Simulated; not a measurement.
# TiO2: the cost of one run

Computed with an electronic-structure code (DFT LDA+D3(BJ), scalar-relativistic, plane waves, PAW, unless a step's input says otherwise).

3 further runs of the same task are left out: 2 for a known fault of the program, 1 set aside as unsound or not needed.

### 1 The structure to begin with

It takes space group R-3m (No. 166, trigonal). Conventional cell: a = 2.918 Å, b = 2.918 Å, c = 13.675 Å, α = 90.00°, β = 90.00°, γ = 120.00°. Ti (site symmetry -3m) has 6 O at 1.94 Å as nearest neighbours. O (site symmetry 3m) is surrounded by 3 Ti at 1.94 Å.

Coordinates:

```cif
data_structure
_symmetry_space_group_name_H-M 'P 1'
_symmetry_Int_Tables_number 1
_cell_length_a 4.8597
_cell_length_b 4.8597
_cell_length_c 4.8597
_cell_angle_alpha 34.945
_cell_angle_beta 34.945
_cell_angle_gamma 34.945
_cell_volume 33.62
loop_
_atom_site_label
_atom_site_type_symbol
_atom_site_fract_x
_atom_site_fract_y
_atom_site_fract_z
_atom_site_occupancy
Ti1 Ti 0.00000 0.00000 0.00000 1
O1 O 0.59689 0.59689 0.59689 1
O2 O 0.40311 0.40311 0.40311 1
```

It goes back to an entry of the Materials Project, which need not be the stable form.

It is the result of an earlier relaxation at this level (volume 11.21 Å³/atom; gap on the mesh: 2.38 eV).

### 2 What is varied

The energy is mapped over two normal modes frozen in (zone-centre modes of the cell shown).

- amplitude of mode 7 (522 cm⁻¹), largest displacement: 5 values from −0.061 to 0.061 Å
- amplitude of mode 9 (626 cm⁻¹), largest displacement: 5 values from −0.081 to 0.081 Å

Nothing else is relaxed (the cell and all other modes fixed). Energies count from the relaxed high-symmetry cell. Points are written as (first, second).

The modes come from a phonon run on the reference cell, made beforehand.

Displacement patterns for an amplitude of 1 (Å):

```csv
atom,x1,y1,z1,x2,y2,z2
Ti1,0.000,0.000,0.000,0.000,0.000,0.000
O2,0.000,1.000,0.000,0.000,0.000,1.000
O3,0.000,-1.000,0.000,0.000,0.000,-1.000
```

### 3 Point (−0.061 Å, 0.041 Å)

input.yaml reads:

```yaml
crystal:
  lattice:
    - [1.4591062707, 0.842415398, 4.5582813617]
    - [-1.4591062707, 0.842415398, 4.5582813617]
    - [0.0, -1.6848307965, 4.5582813616]
  atoms:
    - { symbol: Ti, position: [0.0, 0.0, 0.0] }
    - { symbol: O, position: [0.5877840493, 0.5877840493, 0.6239894654] }
    - { symbol: O, position: [0.4122159507, 0.4122159507, 0.3760105346] }
basis:
  ecutwfc: 520.0
kpoints:
  mp_grid: { grid: [12, 12, 12] }
hamiltonian:
  xc: lda
  pseudopotentials: { kind: paw, paw: { folder: soft_1 } }
  dispersion: d3bj
scf:
  occupations: { method: gaussian, width: 0.05 }
output:
  forces: true
  stress: true
  eigenvalues: true
```

Launch:

```console
dft run input.yaml --threads 1 --pin off --max-ram 2048MiB --backend cpu --events-out ev --progress --plain --runs-dir out
```

**Question.** How long does this run take on 1 thread of Arm Neoverse N1, shared host, and how much memory does it need?

About 34 s, with a peak of 0.53 GiB.
